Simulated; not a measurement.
# BiRuIO2 (element-swapped structure): how the settings move a single-point run

How sensitive is a single-point run of BiRuIO2 (element-swapped structure) to its settings? A reference run comes first, then four runs with altered input.

Program: an electronic-structure code. Level of theory: reference: DFT r2SCAN, plane waves, PAW, scalar-relativistic, no spin polarisation. These are calculated values, not measurements.

### 1 The system as given

The structure is orthorhombic, space group Cmcm (No. 63). The conventional cell has a = 5.693 Å, b = 13.196 Å, c = 5.478 Å, α = 90.00°, β = 90.00°, γ = 90.00°. O (site symmetry 2) is surrounded by 2 Bi at 2.18 Å and 2 Ru at 2.39 Å. I (site symmetry m2m) is surrounded by 4 Ru at 3.34 to 3.46 Å and 4 Bi at 3.65 to 3.70 Å. Bi (site symmetry m2m) is surrounded by 4 O at 2.18 Å. Ru (site symmetry m2m) is surrounded by 4 O at 2.39 Å and 4 I at 3.34 to 3.46 Å.

Structure file:

```cif
data_structure
_symmetry_space_group_name_H-M 'P 1'
_symmetry_Int_Tables_number 1
_cell_length_a 5.6928
_cell_length_b 7.1858
_cell_length_c 5.4782
_cell_angle_alpha 90.000
_cell_angle_beta 90.000
_cell_angle_gamma 66.665
_cell_volume 205.77
loop_
_atom_site_label
_atom_site_type_symbol
_atom_site_fract_x
_atom_site_fract_y
_atom_site_fract_z
_atom_site_occupancy
O1 O 0.25100 0.00000 0.00000 1
O2 O 0.74900 0.00000 0.50000 1
O3 O 0.74900 0.00000 0.00000 1
O4 O 0.25100 0.00000 0.50000 1
I1 I 0.74800 0.50400 0.75000 1
I2 I 0.25200 0.49600 0.25000 1
Bi1 Bi 0.06890 0.86220 0.75000 1
Bi2 Bi 0.93110 0.13780 0.25000 1
Ru1 Ru 0.39710 0.20580 0.75000 1
Ru2 Ru 0.60290 0.79420 0.25000 1
```

### 2 The reference run

Contents of input.yaml:

```yaml
crystal:
  lattice:
    - [5.692751, 0.0, 0.0]
    - [2.846375, -6.598065, 0.0]
    - [0.0, 0.0, -5.478186]
  atoms:
    - { symbol: O, position: [0.251, 0.0, 0.0] }
    - { symbol: O, position: [0.749, 0.0, 0.5] }
    - { symbol: O, position: [0.749, 0.0, 0.0] }
    - { symbol: O, position: [0.251, 0.0, 0.5] }
    - { symbol: I, position: [0.748, 0.504, 0.75] }
    - { symbol: I, position: [0.252, 0.496, 0.25] }
    - { symbol: Bi, position: [0.0689, 0.8622, 0.75] }
    - { symbol: Bi, position: [0.9311, 0.1378, 0.25] }
    - { symbol: Ru, position: [0.3971, 0.2058, 0.75] }
    - { symbol: Ru, position: [0.6029, 0.7942, 0.25] }
  symmetry: { tolerance: 0.0003 }
kpoints:
  mp_grid: { grid: [4, 4, 4], shift: [0, 0, 0] }
magnetization:
  spin_polarized: false
scf:
  occupations: { method: fermi_dirac }
hamiltonian:
  pseudopotentials: { kind: paw }
  xc: r2scan
basis:
  ecutwfc: 500
output:
  forces: true
  stress: true
  eigenvalues: true
  write_density: true
  write_potential: true
  elf: true
  volumetric_format: npy
```

Launch:

```bash
> dft run input.yaml --threads 1 --pin off --max-ram 2560MiB --backend cpu --events-out ev --progress --plain --runs-dir out
```

Standard output (excerpt; [...] marks lines left out):

```text
Warning: RAYON_NUM_THREADS=1 ignored (pool sized by the plan → 1); use --threads N
[...]
Pseudopotentials: kind: paw
Pseudopotential: O, paw, valence charge 6, recommended cutoff 500 eV (meta_gga), O.paw
Pseudopotential: I, paw, valence charge 17, recommended cutoff 500 eV (meta_gga), I.paw
Pseudopotential: Bi, paw, valence charge 15, recommended cutoff 500 eV (meta_gga), Bi.paw
Pseudopotential: Ru, paw, valence charge 16, recommended cutoff 500 eV (meta_gga), Ru.paw
Functional definition: r2SCAN
[...]
Crystal: 10 atoms, lattice volume = 205.767 Å³
Basis set: ecut = 500 eV, 5221 PW (Γ), exchange–correlation on 180×216×160 points (64 copies of the dense FFT grid, shifted against one another)
Bands: 72, of which v1, the nominal top of the filled ones, is band 60 counted from 1 (59 counted from 0)
Symmetry: 8 space group operations
Space group: Cmcm (ITA 63), of the structure as read, at distance tolerance 1.8e-3 Å
k-points: 21 of 64
[...]
SCF iter   1: F=—  HF=-53924.161248 eV  |F-HF|=—  |Δ(HF+E_count)|=         —  Δρ=1.41e-2  dr2=2.02e-1  dr2_τ=3.42e-1  ethr=1.77e-3  ⟨swp⟩=6.5  Hψ=5646  notcnv=0  defer=7
[...]
SCF iter  10: F=-53924.280436 eV  HF=-53924.280436 eV  |F-HF|=1.56e-9  |Δ(HF+E_count)|=   5.69e-9  Δρ=2.96e-6  dr2=2.54e-8  dr2_τ=9.97e-10  ethr=8.33e-11  ⟨swp⟩=17.3  Hψ=12740  notcnv=0
[...]
SCF converged after 10 iterations
Free energy (F): -53924.280436 eV
[...]
E sigma→0 (E₀):  -53924.098465 eV
Entropy (-TS):   -0.363941 eV (-36.394 meV/atom)
Fermi energy:    9.979531 eV
[...]
--- Forces (eV/Å), atoms counted from 1 ---
  atom   1  O      1.56892616    -0.00000006     0.00000000
  atom   2  O     -1.56892616     0.00000006     0.00000000
  atom   3  O     -1.56892616     0.00000006     0.00000000
  atom   4  O      1.56892616    -0.00000006     0.00000000
  atom   5  I     -0.00000001    -0.15093607     0.00000000
  atom   6  I      0.00000001     0.15093607     0.00000000
  atom   7  Bi     0.00000011     2.79783635     0.00000000
  atom   8  Bi    -0.00000011    -2.79783635     0.00000000
[...]
--- Stress (GPa, compression-positive) ---
       -7.104050       0.000000       0.000000
        0.000000      -3.522795       0.000000
        0.000000       0.000000      -0.145209
  P = ⅓ Tr σ = -3.5907 GPa (-35.907 kbar)
--- Band table (eV; the first three rows and the last of 21) ---
[...]
```

Wall time 49 s (1 thread of Arm Neoverse V2, shared host); peak memory 1 GiB.

### 3 Variant: mp_grid.grid [5, 5, 5], mp_grid.shift [0.5, 0.5, 0.5], occupations.method cold, occupations.width 0.005

Changes to input.yaml since step 2:

```diff
@@ -18,3 +18,3 @@
 kpoints:
-  mp_grid: { grid: [4, 4, 4], shift: [0, 0, 0] }
+  mp_grid: { grid: [5, 5, 5], shift: [0.5, 0.5, 0.5] }
 magnetization:
@@ -22,3 +22,3 @@
 scf:
-  occupations: { method: fermi_dirac }
+  occupations: { method: cold, width: 0.005 }
 hamiltonian:
@@ -32,5 +32 @@
   eigenvalues: true
-  write_density: true
-  write_potential: true
-  elf: true
-  volumetric_format: npy
```

Launch:

```bash
> dft run input.yaml --threads 1 --pin off --max-ram 2560MiB --backend cpu --events-out ev --progress --plain --runs-dir out
```

Standard output (excerpt; [...] marks lines left out):

```text
Warning: crystal.symmetry: narrowed to the stabiliser of the k-point mesh — unitary ops 8 → 4; excluded 4 operations that carry a point of the 5×5×5 mesh (shift [0.5, 0.5, 0.5]) off the mesh (the run samples exactly the mesh kpoints.mp_grid names, as under crystal.symmetry.detect: false, [...]
Warning: RAYON_NUM_THREADS=1 ignored (pool sized by the plan → 1); use --threads N
[...]
[... 6 set-up lines as earlier in the session ...]
[...]
Crystal: 10 atoms, lattice volume = 205.767 Å³
Basis set: ecut = 500 eV, 5221 PW (Γ), exchange–correlation on 180×216×160 points (64 copies of the dense FFT grid, shifted against one another)
[...]
Free energy (F): -53924.104712 eV
[...]
E sigma→0 (E₀):  -53924.104713 eV
Entropy (-TS):   0.000001 eV (0.000 meV/atom)
Fermi energy:    9.996208 eV
Step filling:    the computed levels leave a gap of 0.0019 eV = 0.4 smearing widths at the electron count; against every level under it full and every level over it empty, smearing changes F+E_penalty+E_count by -0.031 meV and its σ→0 estimate by -0.032 meV
[...]
--- Forces (eV/Å), atoms counted from 1 ---
  atom   1  O      1.68474734     0.00666064    -0.00214010
  atom   2  O     -1.68474734    -0.00666064    -0.00214010
  atom   3  O     -1.68474734    -0.00666064     0.00214010
  atom   4  O      1.68474734     0.00666064     0.00214010
  atom   5  I     -0.00402701    -0.16527156     0.00000000
  atom   6  I      0.00402701     0.16527156     0.00000000
  atom   7  Bi     0.00111733     2.81326178     0.00000000
  atom   8  Bi    -0.00111733    -2.81326178     0.00000000
[...]
--- Stress (GPa, compression-positive) ---
       -7.510390       0.013426       0.000000
        0.013429      -3.517520       0.000000
        0.000000       0.000000      -0.318394
  P = ⅓ Tr σ = -3.7821 GPa (-37.821 kbar)
--- Band table (eV; the first three rows and the last of 39) ---
[...]
```

It took 66 s on 1 thread of Arm Neoverse V2, shared host; peak memory 1.2 GiB.

Changing the k-point mesh and smearing moves the energy by -0.6 meV/atom (σ→0 values). More than one kind of setting changed, and this run alone doesn't tell their shares apart.

### 4 Variant: xc rpbe, xc_grid 3

Changes to input.yaml since step 2:

```diff
@@ -25,5 +25,6 @@
   pseudopotentials: { kind: paw }
-  xc: r2scan
+  xc: rpbe
 basis:
   ecutwfc: 500
+  xc_grid: 3
 output:
@@ -32,5 +33 @@
   eigenvalues: true
-  write_density: true
-  write_potential: true
-  elf: true
-  volumetric_format: npy
```

Launch:

```bash
> dft run input.yaml --threads 1 --pin off --max-ram 2560MiB --backend cpu --events-out ev --progress --plain --runs-dir out
```

Standard output (excerpt; [...] marks lines left out):

```text
Warning: RAYON_NUM_THREADS=1 ignored (pool sized by the plan → 1); use --threads N
[...]
[... 1 set-up line as earlier in the session ...]
Pseudopotential: O, paw, valence charge 6, recommended cutoff 420 eV (normal), O.paw
Pseudopotential: I, paw, valence charge 17, recommended cutoff 420 eV (normal), I.paw
Pseudopotential: Bi, paw, valence charge 15, recommended cutoff 420 eV (normal), Bi.paw
Pseudopotential: Ru, paw, valence charge 16, recommended cutoff 420 eV (normal), Ru.paw
Functional definition: RPBE
[...]
Crystal: 10 atoms, lattice volume = 205.767 Å³
Basis set: ecut = 500 eV, 5221 PW (Γ), exchange–correlation on 135×162×120 points (27 copies of the dense FFT grid, shifted against one another)
Bands: 72, of which v1, the nominal top of the filled ones, is band 60 counted from 1 (59 counted from 0)
[... 2 set-up lines as earlier in the session ...]
[...]
SCF converged after 9 iterations
Free energy (F): -53907.299601 eV
[...]
E sigma→0 (E₀):  -53907.094097 eV
Entropy (-TS):   -0.411009 eV (-41.101 meV/atom)
Fermi energy:    10.210794 eV
[...]
--- Forces (eV/Å), atoms counted from 1 ---
  atom   1  O      1.82850892    -0.00000007     0.00000000
  atom   2  O     -1.82850892     0.00000007     0.00000000
  atom   3  O     -1.82850892     0.00000007     0.00000000
  atom   4  O      1.82850892    -0.00000007     0.00000000
  atom   5  I     -0.00000000    -0.13191144     0.00000000
  atom   6  I      0.00000000     0.13191144     0.00000000
  atom   7  Bi     0.00000013     3.29943974     0.00000000
  atom   8  Bi    -0.00000013    -3.29943974     0.00000000
[...]
--- Stress (GPa, compression-positive) ---
       -1.683902       0.000000       0.000000
        0.000000       0.584409       0.000000
        0.000000       0.000000       4.807903
  P = ⅓ Tr σ = 1.2361 GPa (12.361 kbar)
--- Band table (eV; the first three rows and the last of 21) ---
[...]
```

Wall time 20 s (1 thread of Arm Neoverse V2, shared host); peak memory 0.75 GiB.

A change of functional puts the total energy on another scale; the pressure goes from -3.6 to 1.2 GPa and the largest force goes from 2.80 to 3.30 eV/Å. The numerical grids changed too.

### 5 Changed: symmetry.detect false, mp_grid.grid [3, 3, 3], occupations.method cold, occupations.width 0.1, tolerance left out

Changes to input.yaml since step 2:

```diff
@@ -16,5 +16,5 @@
     - { symbol: Ru, position: [0.6029, 0.7942, 0.25] }
-  symmetry: { tolerance: 0.0003 }
+  symmetry: { detect: false }
 kpoints:
-  mp_grid: { grid: [4, 4, 4], shift: [0, 0, 0] }
+  mp_grid: { grid: [3, 3, 3], shift: [0, 0, 0] }
 magnetization:
@@ -22,3 +22,3 @@
 scf:
-  occupations: { method: fermi_dirac }
+  occupations: { method: cold, width: 0.1 }
 hamiltonian:
@@ -32,5 +32 @@
   eigenvalues: true
-  write_density: true
-  write_potential: true
-  elf: true
-  volumetric_format: npy
```

Launch:

```bash
> dft run input.yaml --threads 1 --pin off --max-ram 2560MiB --backend cpu --events-out ev --progress --plain --runs-dir out
```

Standard output (excerpt; [...] marks lines left out):

```text
Warning: RAYON_NUM_THREADS=1 ignored (pool sized by the plan → 1); use --threads N
[...]
[... 6 set-up lines as earlier in the session ...]
[...]
Crystal: 10 atoms, lattice volume = 205.767 Å³
Basis set: ecut = 500 eV, 5221 PW (Γ), exchange–correlation on 180×216×160 points (64 copies of the dense FFT grid, shifted against one another)
Bands: 72, of which v1, the nominal top of the filled ones, is band 60 counted from 1 (59 counted from 0)
Symmetry: 1 space group operations
k-points: 14 of 27 (time reversal used)
[...]
Free energy (F): -53924.145087 eV
[...]
E sigma→0 (E₀):  -53924.142691 eV
Entropy (-TS):   -0.007188 eV (-0.719 meV/atom)
Fermi energy:    10.031344 eV
[...]
--- Forces (eV/Å), atoms counted from 1 ---
  atom   1  O      1.64925899    -0.00000251    -0.00000419
  atom   2  O     -1.64920756    -0.00002053    -0.00002342
  atom   3  O     -1.64930536    -0.00002373     0.00002658
  atom   4  O      1.64922127     0.00000201     0.00000836
  atom   5  I      0.00000814    -0.18819322     0.00000306
  atom   6  I     -0.00000817     0.18819199    -0.00000413
  atom   7  Bi     0.00001434     2.78594212     0.00003755
  atom   8  Bi     0.00000460    -2.78593549    -0.00003654
[...]
--- Stress (GPa, compression-positive) ---
       -7.296390      -0.000047      -0.000000
       -0.000038      -3.813894       0.000079
       -0.000000       0.000082      -0.372512
  P = ⅓ Tr σ = -3.8276 GPa (-38.276 kbar)
--- Band table (eV; the first three rows and the last of 14) ---
[...]
```

It took 49 s on 1 thread of Arm Neoverse V2, shared host; peak memory 0.87 GiB.

Changing the use of symmetry, k-point mesh and smearing moves the energy by -4.4 meV/atom (σ→0 values). More than one kind of setting changed, and this run alone doesn't tell their shares apart. These settings are too coarse to quote as the system's properties.

### 6 Variant: mp_grid.grid [3, 3, 3], scf.algorithm direct_min

Changes to input.yaml since step 2:

```diff
@@ -18,3 +18,3 @@
 kpoints:
-  mp_grid: { grid: [4, 4, 4], shift: [0, 0, 0] }
+  mp_grid: { grid: [3, 3, 3], shift: [0, 0, 0] }
 magnetization:
@@ -23,2 +23,3 @@
   occupations: { method: fermi_dirac }
+  algorithm: direct_min
 hamiltonian:
@@ -32,5 +33 @@
   eigenvalues: true
-  write_density: true
-  write_potential: true
-  elf: true
-  volumetric_format: npy
```

Launch:

```bash
> dft run input.yaml --threads 1 --pin off --max-ram 2560MiB --backend cpu --events-out ev --progress --plain --runs-dir out
```

Standard output (excerpt; [...] marks lines left out):

```text
Warning: RAYON_NUM_THREADS=1 ignored (pool sized by the plan → 1); use --threads N
[...]
[... 6 set-up lines as earlier in the session ...]
[...]
Crystal: 10 atoms, lattice volume = 205.767 Å³
Basis set: ecut = 500 eV, 5221 PW (Γ), exchange–correlation on 180×216×160 points (64 copies of the dense FFT grid, shifted against one another)
Bands: 72, of which v1, the nominal top of the filled ones, is band 60 counted from 1 (59 counted from 0)
[... 1 set-up line as earlier in the session ...]
[...]
Free energy (F): -53924.300645 eV
[...]
E sigma→0 (E₀):  -53924.128907 eV
Entropy (-TS):   -0.343477 eV (-34.348 meV/atom)
Fermi energy:    9.991575 eV
[...]
--- Forces (eV/Å), atoms counted from 1 ---
  atom   1  O      1.56729951    -0.00000006     0.00000000
  atom   2  O     -1.56729951     0.00000006     0.00000000
  atom   3  O     -1.56729951     0.00000006     0.00000000
  atom   4  O      1.56729951    -0.00000006     0.00000000
  atom   5  I     -0.00000001    -0.16938788     0.00000000
  atom   6  I      0.00000001     0.16938788     0.00000000
  atom   7  Bi     0.00000011     2.78453699     0.00000000
  atom   8  Bi    -0.00000011    -2.78453699     0.00000000
[...]
--- Stress (GPa, compression-positive) ---
       -7.055140       0.000000       0.000000
        0.000000      -3.665237       0.000000
        0.000000       0.000000      -0.206935
  P = ⅓ Tr σ = -3.6424 GPa (-36.424 kbar)
--- Band table (eV; the first three rows and the last of 8) ---
[...]
```

Run time: 83 s. Hardware: 1 thread of Arm Neoverse V2, shared host; peak memory 0.99 GiB.

Changing the k-point mesh and solver moves the energy by -2.0 meV/atom. Sampling errors of the energy have no fixed sign. Of the settings changed, the mesh is the one that moves energies this far.

### 7 Side by side

| run | ending | energy change | pressure (GPa) | gap (eV) | force (eV/Å) | cycles | time |
| --- | --- | --- | --- | --- | --- | --- | --- |
| reference | converged | 0 | -3.6 | 0.00 | 2.80 | 10 | 49 s |
| 1: mp_grid.grid [5, 5, 5], mp_grid.shift [0.5, 0.5, 0.5], occupations.method cold, occupations.width 0.005 | converged | -0.6 meV/atom (σ→0) | -3.8 | 0.00 | 2.81 | 11 | 66 s |
| 2: xc rpbe, xc_grid 3 | converged | not comparable | 1.2 | 0.00 | 3.30 | 9 | 20 s |
| 3: symmetry.detect false, mp_grid.grid [3, 3, 3], occupations.method cold, occupations.width 0.1, tolerance left out | converged | -4.4 meV/atom (σ→0) | -3.8 | 0.00 | 2.79 | 11 | 49 s |
| 4: mp_grid.grid [3, 3, 3], scf.algorithm direct_min | converged | -2.0 meV/atom | -3.6 | 0.00 | 2.78 | 7 | 83 s |

Times don't compare one to one where runs were asked for different outputs or read a saved state (see the inputs); cycles may leave out searches for a lower state.

Residual by cycle in the longest SCF loop of each run; runs are numbered as in the table. The quantity is the density residual dr2, in eV.

| cycle | reference | run 1 | run 2 | run 3 | run 4 |
| --- | --- | --- | --- | --- | --- |
| 1 | 0.202 | 0.262 | 0.198 | 0.252 | 0.209 |
| 2 | 0.0426 | 0.0578 | 0.0475 | 0.0539 | 0.0749 |
| 3 | 0.00928 | 0.00866 | 0.00384 | 0.0083 | 0.00306 |
| 4 | 0.0015 | 0.002 | 6.4e-4 | 0.027 | 9.1e-6 |
| 5 | 4.3e-4 | 6.2e-4 | 7.6e-5 | 0.118 | 1.3e-6 |
| 6 | 8.2e-5 | 1.1e-4 | 7.1e-6 | 5.6e-4 | 6.4e-8 |
| 7 | 1.4e-5 | 2.1e-5 | 1.2e-6 | 2.3e-4 | 5.3e-10 |
| 8 | 3.8e-6 | 4.7e-6 | 2.2e-7 | 2.2e-5 | - |
| 9 | 4.7e-7 | 1.4e-6 | 4.7e-8 | 3.7e-6 | - |
| 10 | 2.5e-8 | 1.7e-7 | - | 8.8e-7 | - |
| 11 | - | 1.8e-8 | - | 7.3e-8 | - |

Of the variants the dearest is «mp_grid.grid [3, 3, 3], scf.algorithm direct_min» (83 s), the cheapest «xc rpbe, xc_grid 3» (20 s), on a shared host. The reference leaves spin out although Ru can carry a moment, so its state need not be the lowest.

The reference has limits of its own: its mesh is coarse for a cell with so small a gap or none; the cell is far from equilibrium (-4 GPa, forces up to 2.8 eV/Å), so its values aren't those of the relaxed material; the structure is made up and not relaxed.
